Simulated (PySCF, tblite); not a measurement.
# C18H18O4: electronic excitations, NMR shifts, part 2 of 2

tblite 0.8.0 and PySCF 2.14.0. Atoms count from 0. The steps go on from the part before.

### 5 NMR shifts: GIAO KT3/pcSseg-1

Job settings and geometry (Å):

```
{"job": {"kind": "nmr", "basis": "pcSseg-1", "pop": false, "xc": "KT3"}, "charge": 0, "multiplicity": 1}
C      3.042731     2.692064     0.211316
O      2.978357     1.441660    -0.438609
C      3.059059     0.352105     0.427135
O      1.950501     0.246257     1.307476
C      1.041637    -0.741576     0.854767
O     -0.064761    -0.188188     0.196978
C     -0.935778     0.511006     1.062253
O     -1.698451    -0.359485     1.861835
C     -3.005337    -0.531487     1.302600
C     -3.131958    -1.852384     0.541107
C     -3.171629     0.647131     0.387345
C     -4.286192     1.124179    -0.271392
C     -4.140177     2.245918    -1.074729
C     -2.905493     2.858184    -1.226761
C     -1.781565     2.367282    -0.577379
C     -1.937591     1.265100     0.235324
C      1.831755    -1.571976    -0.115938
C      1.525418    -2.769380    -0.727365
C      2.460864    -3.312622    -1.596508
C      3.657454    -2.661203    -1.855165
C      3.955357    -1.448529    -1.249782
C      3.031020    -0.922495    -0.371562
H      2.219022     2.808181     0.921060
H      3.993066     2.805720     0.747804
H      2.971012     3.442672    -0.572644
H      3.953164     0.450167     1.072509
H      0.702902    -1.295560     1.745034
H     -0.337788     1.146421     1.733391
H     -3.708239    -0.515709     2.145034
H     -2.403975    -1.875034    -0.266434
H     -4.132078    -1.939185     0.124489
H     -2.948060    -2.687828     1.211468
H     -5.245859     0.641423    -0.160848
H     -5.001552     2.647933    -1.587520
H     -2.817572     3.727130    -1.861712
H     -0.814986     2.828981    -0.701849
H      0.587007    -3.264112    -0.532804
H      2.252261    -4.254632    -2.081855
H      4.367460    -3.103185    -2.538581
H      4.878995    -0.931128    -1.457613
```

Method: GIAO KT3/pcSseg-1 NMR shielding, non-relativistic, gas phase.

The log of the run:

```text
start: PBE on a coarse grid of 33016 points
cycle   1  E = -995.7441199368  dE =  3.603e+00  |g| = 1.300e+00  |ddm| = 6.636e+00
cycle   2  E = -995.0825571297  dE =  6.616e-01  |g| = 2.269e+00  |ddm| = 3.953e+00
cycle   3  E = -996.0709541136  dE = -9.884e-01  |g| = 2.793e-01  |ddm| = 2.905e+00
cycle   4  E = -996.0845796440  dE = -1.363e-02  |g| = 1.149e-01  |ddm| = 3.713e-01
cycle   5  E = -996.0870526541  dE = -2.473e-03  |g| = 4.604e-02  |ddm| = 1.641e-01
cycle   6  E = -996.0874739386  dE = -4.213e-04  |g| = 1.842e-02  |ddm| = 5.959e-02
cycle   7  E = -996.0875574464  dE = -8.351e-05  |g| = 5.536e-03  |ddm| = 2.358e-02
final grid: 305312 points
cycle   8  E = -1012.9669939513  dE = -4.644e-02  |g| = 2.196e-01  |ddm| = 1.120e+00
cycle   9  E = -1012.9460220665  dE =  2.097e-02  |g| = 4.019e-01  |ddm| = 5.863e-01
cycle  10  E = -1012.9751759979  dE = -2.915e-02  |g| = 2.038e-02  |ddm| = 4.140e-01
cycle  11  E = -1012.9752379769  dE = -6.198e-05  |g| = 1.347e-02  |ddm| = 3.711e-02
cycle  12  E = -1012.9752840378  dE = -4.606e-05  |g| = 3.025e-03  |ddm| = 1.590e-02
cycle  13  E = -1012.9752867689  dE = -2.731e-06  |g| = 1.252e-03  |ddm| = 5.061e-03
cycle  14  E = -1012.9752847701  dE =  1.999e-06  |g| = 3.332e-04  |ddm| = 1.582e-03
cycle  15  E = -1012.9752872740  dE = -2.504e-06  |g| = 1.005e-04  |ddm| = 5.426e-04
cycle  16  E = -1012.9752856671  dE =  1.607e-06  |g| = 3.540e-05  |ddm| = 1.735e-04
converged SCF energy = -1012.9752856671

GIAO shielding tensors (ppm)
atom      isotropic    diamagn.    paramagn.     s11        s22        s33       span
  0 C      126.846     245.249    -118.402     94.413    106.279    179.847     85.435
  1 O      229.589     405.269    -175.680    163.699    246.048    279.020    115.321
  2 C       74.430     244.220    -169.790     47.204     78.513     97.572     50.369
  3 O      193.991     402.487    -208.496    137.447    213.616    230.911     93.464
  4 C       80.346     242.339    -161.993     50.293     82.142    108.603     58.310
  5 O      143.378     410.998    -267.619     95.947    144.552    189.636     93.690
  6 C       78.914     243.785    -164.870     49.032     80.104    107.607     58.575
  7 O      209.478     402.085    -192.607    174.303    193.926    260.205     85.903
  8 C       99.220     248.046    -148.826     62.934     89.558    145.168     82.235
  9 C      156.775     250.990     -94.216    138.313    152.423    179.589     41.276
 10 C       44.343     262.820    -218.477    -34.196     18.235    148.989    183.186
 11 C       70.342     246.406    -176.064    -18.867     56.641    173.253    192.121
 12 C       63.121     251.709    -188.588    -34.237     50.966    172.636    206.874
 13 C       64.067     254.321    -190.254    -33.256     52.497    172.962    206.218
 14 C       67.089     250.228    -183.139    -22.967     49.889    174.344    197.311
 15 C       51.753     259.795    -208.042    -29.044     38.125    146.178    175.222
 16 C       49.928     260.263    -210.335    -31.870     32.332    149.321    181.191
 17 C       67.780     248.881    -181.101    -22.215     51.013    174.544    196.759
 18 C       62.860     253.370    -190.510    -35.144     50.731    172.992    208.137
 19 C       62.890     251.948    -189.059    -34.429     50.236    172.861    207.290
 20 C       67.562     243.476    -175.914    -22.782     51.288    174.181    196.962
 21 C       49.654     260.329    -210.675    -33.450     34.469    147.941    181.391
 22 H       27.487      33.862      -6.375     22.460     27.646     32.356      9.896
 23 H       28.215      26.674       1.542     23.908     26.069     34.670     10.762
 24 H       27.811      30.252      -2.441     24.543     24.948     33.940      9.397
 25 H       25.567      29.237      -3.670     22.393     24.078     30.230      7.837
 26 H       24.820      33.008      -8.188     20.986     25.196     28.279      7.293
 27 H       24.691      33.987      -9.296     20.596     24.816     28.663      8.067
 28 H       26.203      29.822      -3.619     22.584     24.848     31.177      8.593
 29 H       30.317      34.870      -4.553     25.918     31.559     33.476      7.558
 30 H       30.477      30.582      -0.105     25.241     29.269     36.920     11.678
 31 H       29.878      31.462      -1.584     25.878     27.981     35.775      9.898
 32 H       24.569      31.529      -6.960     20.492     24.628     28.586      8.094
 33 H       24.472      27.567      -3.095     20.774     25.859     26.781      6.006
 34 H       24.496      30.899      -6.403     20.662     25.375     27.452      6.790
 35 H       24.311      37.614     -13.303     19.379     24.747     28.807      9.428
 36 H       24.418      36.158     -11.740     19.781     24.556     28.917      9.135
 37 H       24.455      29.892      -5.437     20.659     25.308     27.397      6.738
 38 H       24.439      27.118      -2.679     20.741     25.781     26.794      6.053
 39 H       24.378      31.357      -6.979     20.210     24.409     28.513      8.303
```

It took 97 s on 1 thread of Arm Neoverse N1, shared host; peak memory 0.68 GiB.

Shifts follow as δ = σ(reference) − σ, with reference shieldings (ppm) from runs at the same level and on the same kind of geometry: 1H TMS 31.76, 13C TMS 184.7, 17O H2O 330.8. The references are single molecules in the gas phase, so shifts against H2O, NH3, PH3, H3PO4 or CFCl3 are not on the usual liquid scales and can be off by tens of ppm. Atoms listed in one row are averaged.

```csv
atoms,environment,σ (ppm),δ (ppm)
C10,substituted aromatic carbon,44.3,140.4
C21,substituted aromatic carbon,49.7,135.1
C16,substituted aromatic carbon,49.9,134.8
C15,substituted aromatic carbon,51.8,133.0
C18,aromatic CH,62.9,121.9
C19,aromatic CH,62.9,121.8
C12,aromatic CH,63.1,121.6
C13,aromatic CH,64.1,120.7
C14,aromatic CH,67.1,117.6
C20,aromatic CH,67.6,117.2
C17,aromatic CH,67.8,116.9
C11,aromatic CH,70.3,114.4
C2,sp3 carbon bearing two oxygens,74.4,110.3
C6,sp3 carbon bearing two oxygens,78.9,105.8
C4,sp3 carbon bearing two oxygens,80.3,104.4
C8,"sp3 CH bonded to O, on an aromatic ring",99.2,85.5
C0,methyl carbon bonded to O,126.8,57.9
C9,methyl carbon,156.8,27.9
H35,hydrogen on an aromatic CH,24.31,7.45
H39,hydrogen on an aromatic CH,24.38,7.38
H36,hydrogen on an aromatic CH,24.42,7.34
H38,hydrogen on an aromatic CH,24.44,7.32
H37,hydrogen on an aromatic CH,24.45,7.31
H33,hydrogen on an aromatic CH,24.47,7.29
H34,hydrogen on an aromatic CH,24.50,7.26
H32,hydrogen on an aromatic CH,24.57,7.19
H27,hydrogen on an sp3 carbon bearing two oxygens,24.69,7.07
H26,hydrogen on an sp3 carbon bearing two oxygens,24.82,6.94
H25,hydrogen on an sp3 carbon bearing two oxygens,25.57,6.19
H28,"hydrogen on an sp3 CH bonded to O, on an aromatic ring",26.20,5.56
"H22, H23, H24",hydrogen on a methyl carbon bonded to O,27.84,3.92
"H29, H30, H31",hydrogen on a methyl carbon,30.22,1.54
O5,ether oxygen,143.4,187.4
O3,ether oxygen,194.0,136.8
O7,ether oxygen,209.5,121.3
O1,ether oxygen,229.6,101.2
```

Ring of atoms C2, O3, C4, C16, C21: NICS(0) -3.0, NICS(1) -2.6, NICS(1)zz -0.8 ppm (means of both faces).

The two faces differ (NICS(1)zz -3.4 and 1.8 ppm).

Ring of atoms C6, O7, C8, C10, C15: NICS(0) -3.1, NICS(1) -2.4, NICS(1)zz -1.7 ppm (means of both faces).

Ring of atoms C10, C11, C12, C13, C14, C15: NICS(0) -9.1, NICS(1) -11.1, NICS(1)zz -27.2 ppm (means of both faces).

### 6 Results

What follows sums up all 2 parts.

| quantity | value |
| --- | --- |
| strongest single infrared mode (GFN2-xTB) | 959 cm⁻¹, 473 km/mol |
| zero-point energy (GFN2-xTB) | 197.8 kcal/mol |
| lowest singlet (BHandHLYP/6-31G*) | 5.82 eV (213 nm), f = 0.009 |
| brightest single state of those computed | state 5, 7.58 eV, f = 0.770 |
| lowest triplet | 4.05 eV |
| surface potential, least and greatest | -1.65 V and 0.88 V |
| 13C shifts against TMS (KT3/pcSseg-1) | 140.4, 135.1, 134.8, 133.0, 121.9, 121.8, 121.6, 120.7, 117.6, 117.2, 116.9, 114.4, 110.3, 105.8 ppm and more |
| 1H shifts against TMS (KT3/pcSseg-1, means over atoms taken as alike) | 7.45, 7.38, 7.34, 7.32, 7.31, 7.29, 7.26, 7.19, 7.07, 6.94, 6.19, 5.56, 3.92, 1.54 ppm |
| 17O shifts against H2O (KT3/pcSseg-1) | 187.4, 136.8, 121.3, 101.2 ppm |

**Reading.** All 114 modes are real, so the xTB geometry is a minimum. Unscaled tight-binding wavenumbers are off by several per cent, some by more. Its intensities can rank the bands wrongly. The lowest singlet, at 5.82 eV, is HOMO→LUMO+2 0.26, HOMO→LUMO 0.24 and is weak; of the 8 states computed, the strongest absorption comes from state 5 at 7.58 eV. The lowest triplet lies 1.77 eV below the lowest singlet. The basis of BHandHLYP/6-31G* has no diffuse functions, so Rydberg states are missing and the high states are unreliable. NICS(1)zz of -27 ppm above the planar ring from C10 marks a diatropic (aromatic) ring current.
